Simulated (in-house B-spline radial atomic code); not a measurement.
# Cf⁹⁺: excited configurations in jj coupling

How much energy does it take to promote electrons of Cf⁹⁺ to other shells? Each configuration is solved by itself and compared with the reference.

The numbers are computed with in-house B-spline radial atomic code version 1 (Dirac-Hartree-Fock, average of configuration, Fermi nucleus, basis-set limit), except any that are marked as measured or tabulated.

### 1 Starting point

```
element       : californium (Z = 98)
charge        : +9
electrons     : 89
configuration : 1s2 2s2 2p6 3s2 3p6 3d10 4s2 4p6 4d10 4f14 5s2 5p6 5d10 5f-6 5f+1 6s2 6p-2
Hamiltonian   : Dirac-Coulomb
nucleus       : Fermi, rms radius 5.843 fm
```

In configurations, a minus sign after the shell means j = l − 1/2 and a plus sign j = l + 1/2; the count of electrons follows.

Settings, as recorded:

```ini
Z = 98
electrons = 89.0
configuration = 1s2 2s2 2p6 3s2 3p6 3d10 4s2 4p6 4d10 4f14 5s2 5p6 5d10 5f-6 5f+1 6s2 6p-2
hamiltonian = dirac
method = hf
spin_polarised = False
nucleus = fermi
rms_radius = 5.843482606682491
mass_number = 251
atomic_mass = 251.079587171
speed_of_light = 137.035999084
```

This reference run was done before. Its total energy is -33039.735292 hartree, and its levels are (the highest eight at most):

```csv
orbital,occupation,energy (eV),<r> (bohr)
5p1/2,2,-493.99,0.6128
5p3/2,4,-404.24,0.6879
5d3/2,4,-289.80,0.7536
5d5/2,6,-268.32,0.7741
6s1/2,2,-185.48,1.220
6p1/2,2,-160.69,1.305
5f5/2,6,-141.72,0.9785
5f7/2,1,-136.98,0.9946
```

### 2 Configuration 1s2 2s2 2p6 3s2 3p6 3d10 4s2 4p6 4d10 4f14 5s2 5p6 5d10 5f-6 5f+1 6s2 6p+1 7f-1

Settings, as recorded:

```ini
Z = 98
electrons = 89.0
configuration = 1s2 2s2 2p6 3s2 3p6 3d10 4s2 4p6 4d10 4f14 5s2 5p6 5d10 5f-6 5f+1 6s2 6p+1 7f-1
hamiltonian = dirac
method = hf
spin_polarised = False
nucleus = fermi
rms_radius = 5.843482606682491
mass_number = 251
atomic_mass = 251.079587171
speed_of_light = 137.035999084
```

The program writes no log. Results of the run, from its result record (rounded, main fields):

```text
status: converged
iterations: 10
energy [hartree]: {"total": -33034.7697246, "kinetic": 41904.4768795, "nuclear": -86154.7051443, "coulomb": 11732.7015869, "exact_exchange": -517.24304669}
breit [hartree]: {"gaunt": 53.03255, "retardation": -5.545831, "frequency_dependence": -1.366675}
qed [hartree]: {"self_energy": 44.86173, "uehling": -12.38947, "wichmann_kroll": 0.7057068}
recoil [hartree]: 0.0396746
total_with_corrections [hartree]: -32955.4320371
orbitals [hartree, bohr; first row names the columns]:
  - ["name", "occ", "eps", "<r>"]
  - ["1s1/2", 2.0, -5002.5269, 0.0124]
  - ["2s1/2", 2.0, -969.27151, 0.051145]
  - ["2p1/2", 2.0, -936.04577, 0.041064]
  - ["2p3/2", 4.0, -742.32351, 0.052109]
  - ["3s1/2", 2.0, -256.92949, 0.13349]
  - ["3p1/2", 2.0, -241.76918, 0.12503]
  - ["3p3/2", 4.0, -195.95322, 0.14472]
  - ["3d3/2", 4.0, -172.47817, 0.12452]
  - ["3d5/2", 6.0, -163.5514, 0.13021]
  - ["4s1/2", 2.0, -73.570263, 0.28848]
  - ["4p1/2", 2.0, -66.544626, 0.28594]
  - ["4p3/2", 4.0, -54.074251, 0.32269]
  - ["4d3/2", 4.0, -43.00225, 0.31721]
  - ["4d5/2", 6.0, -40.734423, 0.32797]
  - ["4f5/2", 6.0, -26.165175, 0.31191]
  - ["4f7/2", 8.0, -25.478041, 0.31774]
  - ["5s1/2", 2.0, -21.471554, 0.59285]
  - ["5p1/2", 2.0, -18.580633, 0.61393]
  - ["5p3/2", 4.0, -15.317129, 0.68673]
  - ["5d3/2", 4.0, -11.087657, 0.74903]
  - ["5d5/2", 6.0, -10.310678, 0.77231]
  - ["5f5/2", 6.0, -5.6139693, 0.96076]
  - ["5f7/2", 1.0, -5.4628527, 0.98091]
  - ["6s1/2", 2.0, -7.119279, 1.2101]
  - ["6p3/2", 1.0, -5.4734718, 1.4433]
  - ["7f5/2", 1.0, -1.6933747, 3.8967]
sum_r [bohr^k]: {"-1": 879.3762, "1": 40.17849, "2": 44.44982}
energy_minus_base [hartree]: 4.96556786
energy_minus_base_with_corrections [hartree]: 4.94352562
```

It took 1.4 s on 1 thread, shared host.

energy_minus_base is the energy less that of the reference run.

### 3 Configuration 1s2 2s2 2p6 3s2 3p6 3d10 4s2 4p6 4d10 4f14 5s2 5p6 5d-4 5d+5 5f-5 5f+2 5g+1 6s2 6p-2

Settings, as recorded:

```ini
Z = 98
electrons = 89.0
configuration = 1s2 2s2 2p6 3s2 3p6 3d10 4s2 4p6 4d10 4f14 5s2 5p6 5d-4 5d+5 5f-5 5f+2 5g+1 6s2 6p-2
hamiltonian = dirac
method = hf
spin_polarised = False
nucleus = fermi
rms_radius = 5.843482606682491
mass_number = 251
atomic_mass = 251.079587171
speed_of_light = 137.035999084
```

Results of the run:

```text
status: converged
iterations: 10
energy [hartree]: {"total": -33031.9032398, "kinetic": 41907.1943667, "nuclear": -86147.3731795, "coulomb": 11723.7684595, "exact_exchange": -515.49288645}
breit [hartree]: {"gaunt": 53.0454, "retardation": -5.545825, "frequency_dependence": -1.364764}
qed [hartree]: {"self_energy": 44.86601, "uehling": -12.39136, "wichmann_kroll": 0.7058288}
recoil [hartree]: 0.03965997
total_with_corrections [hartree]: -32952.548296
orbitals [hartree, bohr; first row names the columns]:
  - ["name", "occ", "eps", "<r>"]
  - ["1s1/2", 2.0, -5002.6383, 0.0124]
  - ["2s1/2", 2.0, -969.42708, 0.051146]
  - ["2p1/2", 2.0, -936.21289, 0.041064]
  - ["2p3/2", 4.0, -742.47307, 0.05211]
  - ["3s1/2", 2.0, -257.07195, 0.13349]
  - ["3p1/2", 2.0, -241.92069, 0.12501]
  - ["3p3/2", 4.0, -196.09292, 0.14471]
  - ["3d3/2", 4.0, -172.61832, 0.1245]
  - ["3d5/2", 6.0, -163.69653, 0.13021]
  - ["4s1/2", 2.0, -73.686548, 0.28845]
  - ["4p1/2", 2.0, -66.679527, 0.28582]
  - ["4p3/2", 4.0, -54.181204, 0.32266]
  - ["4d3/2", 4.0, -43.120354, 0.31711]
  - ["4d5/2", 6.0, -40.834531, 0.32825]
  - ["4f5/2", 6.0, -26.268787, 0.3121]
  - ["4f7/2", 8.0, -25.597874, 0.31745]
  - ["5s1/2", 2.0, -21.5099, 0.59133]
  - ["5p1/2", 2.0, -18.645333, 0.61048]
  - ["5p3/2", 4.0, -15.290727, 0.68494]
  - ["5d3/2", 4.0, -11.062428, 0.74679]
  - ["5d5/2", 5.0, -10.347106, 0.76778]
  - ["5f5/2", 5.0, -5.5860515, 0.9513]
  - ["5f7/2", 2.0, -5.3970383, 0.97033]
  - ["5g9/2", 1.0, -2.1170686, 2.3636]
  - ["6s1/2", 2.0, -7.105758, 1.2014]
  - ["6p1/2", 2.0, -6.1583431, 1.2816]
sum_r [bohr^k]: {"-1": 879.3014, "1": 38.8783, "2": 34.1718}
energy_minus_base [hartree]: 7.83205265
energy_minus_base_with_corrections [hartree]: 7.82726673
```

Wall time 1.5 s (1 thread, shared host).

Radial density 4πr²n(r) and radial functions P(r) = rR(r):

```csv
r (bohr),4πr²n,5d5/2,5f7/2,5g9/2
0.00156,54.55,0.0001,0.0000,0.0000
0.00244,86.10,0.0003,0.0000,0.0000
0.00384,123.7,0.0010,0.0000,0.0000
0.00603,152.8,0.0033,0.0000,0.0000
0.00947,155.1,0.0111,0.0002,0.0000
0.0149,138.1,0.0349,0.0008,0.0000
0.0234,153.9,0.0992,0.0041,0.0000
0.0367,192.2,0.2407,0.0180,0.0000
0.0576,163.6,0.4527,0.0681,0.0002
0.0905,178.5,0.5225,0.2074,0.0013
0.142,157.7,0.0476,0.4541,0.0063
0.223,131.0,-0.7028,0.5918,0.0234
0.351,101.8,-0.3151,0.1703,0.0674
0.551,47.64,1.0537,-0.7189,0.1548
0.865,30.93,1.1889,-1.1232,0.2997
1.36,9.024,0.3749,-0.6920,0.5225
2.14,1.013,0.0302,-0.1691,0.6985
3.35,0.2055,0.0004,-0.0111,0.4516
5.27,0.005514,0.0000,-0.0001,0.0743
8.27,1.802e-06,0.0000,0.0000,0.0013
```

Clear maxima of the radial density (full grid of the record): 0.0076, 0.037, 0.11, 0.28 bohr.

X-ray form factor of the spherical density:

```csv
sinθ/λ (1/Å),f (electrons)
0,89.000
0.1,86.626
0.2,80.777
0.3,73.478
0.4,66.062
0.6,53.600
0.8,44.811
1,38.373
1.4,28.980
1.8,22.196
2.5,15.455
4,9.895
6,5.673
```

### 4 Run with 1s2 2s2 2p6 3s2 3p6 3d10 4s2 4p6 4d10 4f14 5s2 5p6 5d10 5f+7 6s2 6p-1 9g-1

Settings, as recorded:

```ini
Z = 98
electrons = 89.0
configuration = 1s2 2s2 2p6 3s2 3p6 3d10 4s2 4p6 4d10 4f14 5s2 5p6 5d10 5f+7 6s2 6p-1 9g-1
hamiltonian = dirac
method = hf
spin_polarised = False
nucleus = fermi
rms_radius = 5.843482606682491
mass_number = 251
atomic_mass = 251.079587171
speed_of_light = 137.035999084
```

Results of the run:

```text
status: converged
iterations: 10
energy [hartree]: {"total": -33034.0338425, "kinetic": 41905.4287566, "nuclear": -86139.9771575, "coulomb": 11717.7595922, "exact_exchange": -517.245033859}
breit [hartree]: {"gaunt": 53.02736, "retardation": -5.545972, "frequency_dependence": -1.365421}
qed [hartree]: {"self_energy": 44.86447, "uehling": -12.39031, "wichmann_kroll": 0.7057614}
recoil [hartree]: 0.03966405
total_with_corrections [hartree]: -32954.6982898
orbitals [hartree, bohr; first row names the columns]:
  - ["name", "occ", "eps", "<r>"]
  - ["1s1/2", 2.0, -5002.6917, 0.0124]
  - ["2s1/2", 2.0, -969.45555, 0.051146]
  - ["2p1/2", 2.0, -936.23337, 0.041064]
  - ["2p3/2", 4.0, -742.50688, 0.05211]
  - ["3s1/2", 2.0, -257.11364, 0.13349]
  - ["3p1/2", 2.0, -241.92475, 0.12501]
  - ["3p3/2", 4.0, -196.15549, 0.14472]
  - ["3d3/2", 4.0, -172.59722, 0.12449]
  - ["3d5/2", 6.0, -163.78288, 0.13022]
  - ["4s1/2", 2.0, -73.743589, 0.28848]
  - ["4p1/2", 2.0, -66.710773, 0.28593]
  - ["4p3/2", 4.0, -54.249139, 0.32272]
  - ["4d3/2", 4.0, -43.155189, 0.31713]
  - ["4d5/2", 6.0, -40.920696, 0.32802]
  - ["4f5/2", 6.0, -26.248497, 0.31255]
  - ["4f7/2", 8.0, -25.71715, 0.3174]
  - ["5s1/2", 2.0, -21.629051, 0.59267]
  - ["5p1/2", 2.0, -18.615728, 0.61123]
  - ["5p3/2", 4.0, -15.545794, 0.68776]
  - ["5d3/2", 4.0, -10.895132, 0.74607]
  - ["5d5/2", 6.0, -10.693262, 0.77358]
  - ["5f7/2", 7.0, -5.6712997, 0.97553]
  - ["6s1/2", 2.0, -7.2761083, 1.2071]
  - ["6p1/2", 1.0, -6.3477535, 1.2936]
  - ["9g7/2", 1.0, -0.65539714, 10.312]
sum_r [bohr^k]: {"-1": 879.226, "1": 46.51669, "2": 148.5103}
energy_minus_base [hartree]: 5.70144991
energy_minus_base_with_corrections [hartree]: 5.67727292
```

It took 1.5 s on 1 thread, shared host.

### 5 Run with 1s2 2s2 2p6 3s2 3p6 3d10 4s2 4p6 4d10 4f14 5s2 5p6 5d10 5f-1 5f+6 6s2 6p+2

Settings, as recorded:

```ini
Z = 98
electrons = 89.0
configuration = 1s2 2s2 2p6 3s2 3p6 3d10 4s2 4p6 4d10 4f14 5s2 5p6 5d10 5f-1 5f+6 6s2 6p+2
hamiltonian = dirac
method = hf
spin_polarised = False
nucleus = fermi
rms_radius = 5.843482606682491
mass_number = 251
atomic_mass = 251.079587171
speed_of_light = 137.035999084
```

Results of the run:

```text
status: converged
iterations: 10
energy [hartree]: {"total": -33037.9157307, "kinetic": 41907.323084, "nuclear": -86188.1413662, "coulomb": 11759.7619705, "exact_exchange": -516.859419049}
breit [hartree]: {"gaunt": 53.02943, "retardation": -5.547317, "frequency_dependence": -1.367752}
qed [hartree]: {"self_energy": 44.86415, "uehling": -12.38936, "wichmann_kroll": 0.7057032}
recoil [hartree]: 0.03967855
total_with_corrections [hartree]: -32958.5811955
orbitals [hartree, bohr; first row names the columns]:
  - ["name", "occ", "eps", "<r>"]
  - ["1s1/2", 2.0, -5002.1888, 0.0124]
  - ["2s1/2", 2.0, -968.9517, 0.051146]
  - ["2p1/2", 2.0, -935.72091, 0.041065]
  - ["2p3/2", 4.0, -742.00613, 0.05211]
  - ["3s1/2", 2.0, -256.62065, 0.13349]
  - ["3p1/2", 2.0, -241.42965, 0.12502]
  - ["3p3/2", 4.0, -195.66284, 0.14472]
  - ["3d3/2", 4.0, -172.11195, 0.12449]
  - ["3d5/2", 6.0, -163.28088, 0.13022]
  - ["4s1/2", 2.0, -73.259456, 0.28847]
  - ["4p1/2", 2.0, -66.218073, 0.28596]
  - ["4p3/2", 4.0, -53.769394, 0.32268]
  - ["4d3/2", 4.0, -42.669982, 0.31716]
  - ["4d5/2", 6.0, -40.434218, 0.32803]
  - ["4f5/2", 6.0, -25.775607, 0.31253]
  - ["4f7/2", 8.0, -25.219975, 0.3175]
  - ["5s1/2", 2.0, -21.162424, 0.59259]
  - ["5p1/2", 2.0, -18.148919, 0.61204]
  - ["5p3/2", 4.0, -15.075603, 0.68731]
  - ["5d3/2", 4.0, -10.474131, 0.7462]
  - ["5d5/2", 6.0, -10.190096, 0.77499]
  - ["5f5/2", 1.0, -5.2186568, 0.96946]
  - ["5f7/2", 6.0, -5.2105454, 0.98545]
  - ["6s1/2", 2.0, -6.8715401, 1.2193]
  - ["6p3/2", 2.0, -5.2311256, 1.4555]
sum_r [bohr^k]: {"-1": 879.7174, "1": 37.90945, "2": 30.21022}
energy_minus_base [hartree]: 1.81956171
energy_minus_base_with_corrections [hartree]: 1.79436721
```

Wall time 1.3 s (1 thread, shared host).

### 6 1s2 2s2 2p6 3s2 3p6 3d10 4s2 4p6 4d10 4f14 5s2 5p6 5d10 5f-6 5f+1 6s2 6p+2

Settings, as recorded:

```ini
Z = 98
electrons = 89.0
configuration = 1s2 2s2 2p6 3s2 3p6 3d10 4s2 4p6 4d10 4f14 5s2 5p6 5d10 5f-6 5f+1 6s2 6p+2
hamiltonian = dirac
method = hf
spin_polarised = False
nucleus = fermi
rms_radius = 5.843482606682491
mass_number = 251
atomic_mass = 251.079587171
speed_of_light = 137.035999084
```

Results of the run:

```text
status: converged
iterations: 10
energy [hartree]: {"total": -33038.2600836, "kinetic": 41908.1129939, "nuclear": -86193.4256276, "coulomb": 11764.7441123, "exact_exchange": -517.691562223}
breit [hartree]: {"gaunt": 53.03918, "retardation": -5.547144, "frequency_dependence": -1.367586}
qed [hartree]: {"self_energy": 44.86237, "uehling": -12.38924, "wichmann_kroll": 0.7056959}
recoil [hartree]: 0.03967699
total_with_corrections [hartree]: -32958.9171213
orbitals [hartree, bohr; first row names the columns]:
  - ["name", "occ", "eps", "<r>"]
  - ["1s1/2", 2.0, -5002.1327, 0.0124]
  - ["2s1/2", 2.0, -968.89092, 0.051146]
  - ["2p1/2", 2.0, -935.66121, 0.041065]
  - ["2p3/2", 4.0, -741.94456, 0.05211]
  - ["3s1/2", 2.0, -256.56141, 0.13349]
  - ["3p1/2", 2.0, -241.39872, 0.12503]
  - ["3p3/2", 4.0, -195.58713, 0.14472]
  - ["3d3/2", 4.0, -172.10686, 0.12452]
  - ["3d5/2", 6.0, -163.18308, 0.13021]
  - ["4s1/2", 2.0, -73.20731, 0.28848]
  - ["4p1/2", 2.0, -66.179432, 0.28595]
  - ["4p3/2", 4.0, -53.713582, 0.32268]
  - ["4d3/2", 4.0, -42.637086, 0.31722]
  - ["4d5/2", 6.0, -40.371175, 0.32799]
  - ["4f5/2", 6.0, -25.798641, 0.31195]
  - ["4f7/2", 8.0, -25.114556, 0.31777]
  - ["5s1/2", 2.0, -21.120335, 0.59283]
  - ["5p1/2", 2.0, -18.222697, 0.61407]
  - ["5p3/2", 4.0, -14.970996, 0.68688]
  - ["5d3/2", 4.0, -10.731472, 0.75018]
  - ["5d5/2", 6.0, -9.9636587, 0.77391]
  - ["5f5/2", 6.0, -5.2728309, 0.96939]
  - ["5f7/2", 1.0, -5.1302926, 0.99124]
  - ["6s1/2", 2.0, -6.8561476, 1.221]
  - ["6p3/2", 2.0, -5.1979864, 1.4616]
sum_r [bohr^k]: {"-1": 879.7713, "1": 37.86144, "2": 30.10809}
energy_minus_base [hartree]: 1.47520878
energy_minus_base_with_corrections [hartree]: 1.45844143
```

Wall time 1.2 s (1 thread, shared host).

### 7 1s2 2s2 2p6 3s2 3p6 3d10 4s2 4p6 4d10 4f14 5s2 5p6 5d10 5f-5 5f+2 6s2 6p+2

Settings, as recorded:

```ini
Z = 98
electrons = 89.0
configuration = 1s2 2s2 2p6 3s2 3p6 3d10 4s2 4p6 4d10 4f14 5s2 5p6 5d10 5f-5 5f+2 6s2 6p+2
hamiltonian = dirac
method = hf
spin_polarised = False
nucleus = fermi
rms_radius = 5.843482606682491
mass_number = 251
atomic_mass = 251.079587171
speed_of_light = 137.035999084
```

Results of the run:

```text
status: converged
iterations: 10
energy [hartree]: {"total": -33038.1384971, "kinetic": 41907.9079796, "nuclear": -86192.1275001, "coulomb": 11762.9155218, "exact_exchange": -516.834498454}
breit [hartree]: {"gaunt": 53.03691, "retardation": -5.547182, "frequency_dependence": -1.367621}
qed [hartree]: {"self_energy": 44.86274, "uehling": -12.38927, "wichmann_kroll": 0.7056975}
recoil [hartree]: 0.0396772
total_with_corrections [hartree]: -32958.7975349
orbitals [hartree, bohr; first row names the columns]:
  - ["name", "occ", "eps", "<r>"]
  - ["1s1/2", 2.0, -5002.1464, 0.0124]
  - ["2s1/2", 2.0, -968.90568, 0.051146]
  - ["2p1/2", 2.0, -935.67573, 0.041065]
  - ["2p3/2", 4.0, -741.95949, 0.05211]
  - ["3s1/2", 2.0, -256.57595, 0.13349]
  - ["3p1/2", 2.0, -241.40763, 0.12503]
  - ["3p3/2", 4.0, -195.60493, 0.14472]
  - ["3d3/2", 4.0, -172.11061, 0.12451]
  - ["3d5/2", 6.0, -163.20526, 0.13021]
  - ["4s1/2", 2.0, -73.220231, 0.28848]
  - ["4p1/2", 2.0, -66.189661, 0.28595]
  - ["4p3/2", 4.0, -53.727176, 0.32268]
  - ["4d3/2", 4.0, -42.646118, 0.31721]
  - ["4d5/2", 6.0, -40.386193, 0.328]
  - ["4f5/2", 6.0, -25.796457, 0.3123]
  - ["4f7/2", 8.0, -25.137996, 0.31771]
  - ["5s1/2", 2.0, -21.13081, 0.59277]
  - ["5p1/2", 2.0, -18.209985, 0.61365]
  - ["5p3/2", 4.0, -14.993717, 0.68695]
  - ["5d3/2", 4.0, -10.681763, 0.74937]
  - ["5d5/2", 6.0, -10.01047, 0.77411]
  - ["5f5/2", 5.0, -5.2634842, 0.96902]
  - ["5f7/2", 2.0, -5.1476918, 0.98992]
  - ["6s1/2", 2.0, -6.8601768, 1.2206]
  - ["6p3/2", 2.0, -5.2053026, 1.4603]
sum_r [bohr^k]: {"-1": 879.7581, "1": 37.87416, "2": 30.13676}
energy_minus_base [hartree]: 1.59679532
energy_minus_base_with_corrections [hartree]: 1.57802785
```

It took 1.3 s on 1 thread, shared host.

### 8 The excitation energies

| net move | configuration | energy above the reference (eV) | with Breit, QED, recoil (eV) | largest <r> (bohr) |
| --- | --- | --- | --- | --- |
| 2×6p1/2 → 2×6p3/2 | 1s2 2s2 2p6 3s2 3p6 3d10 4s2 4p6 4d10 4f14 5s2 5p6 5d10 5f-6 5f+1 6s2 6p+2 | 40.142 | 39.686 | 1.46 |
| 5f5/2, 2×6p1/2 → 5f7/2, 2×6p3/2 | 1s2 2s2 2p6 3s2 3p6 3d10 4s2 4p6 4d10 4f14 5s2 5p6 5d10 5f-5 5f+2 6s2 6p+2 | 43.451 | 42.940 | 1.46 |
| 5×5f5/2, 2×6p1/2 → 5×5f7/2, 2×6p3/2 | 1s2 2s2 2p6 3s2 3p6 3d10 4s2 4p6 4d10 4f14 5s2 5p6 5d10 5f-1 5f+6 6s2 6p+2 | 49.513 | 48.827 | 1.46 |
| 2×6p1/2 → 6p3/2, 7f5/2 | 1s2 2s2 2p6 3s2 3p6 3d10 4s2 4p6 4d10 4f14 5s2 5p6 5d10 5f-6 5f+1 6s2 6p+1 7f-1 | 135.12 | 134.52 | 3.90 |
| 6×5f5/2, 6p1/2 → 6×5f7/2, 9g7/2 | 1s2 2s2 2p6 3s2 3p6 3d10 4s2 4p6 4d10 4f14 5s2 5p6 5d10 5f+7 6s2 6p-1 9g-1 | 155.14 | 154.49 | 10.3 |
| 5d5/2, 5f5/2 → 5f7/2, 5g9/2 | 1s2 2s2 2p6 3s2 3p6 3d10 4s2 4p6 4d10 4f14 5s2 5p6 5d-4 5d+5 5f-5 5f+2 5g+1 6s2 6p-2 | 213.12 | 212.99 | 2.36 |

What this shows: At the bottom stands 2×6p1/2 → 2×6p3/2 (40.142 eV), at the top 5d5/2, 5f5/2 → 5f7/2, 5g9/2 (213.12 eV). 2 of them lie more than 2 % above the ionisation threshold that Koopmans' theorem gives (136.98 eV), where such states can decay by emitting an electron. These are averages over configurations, without correlation, not spectroscopic levels.
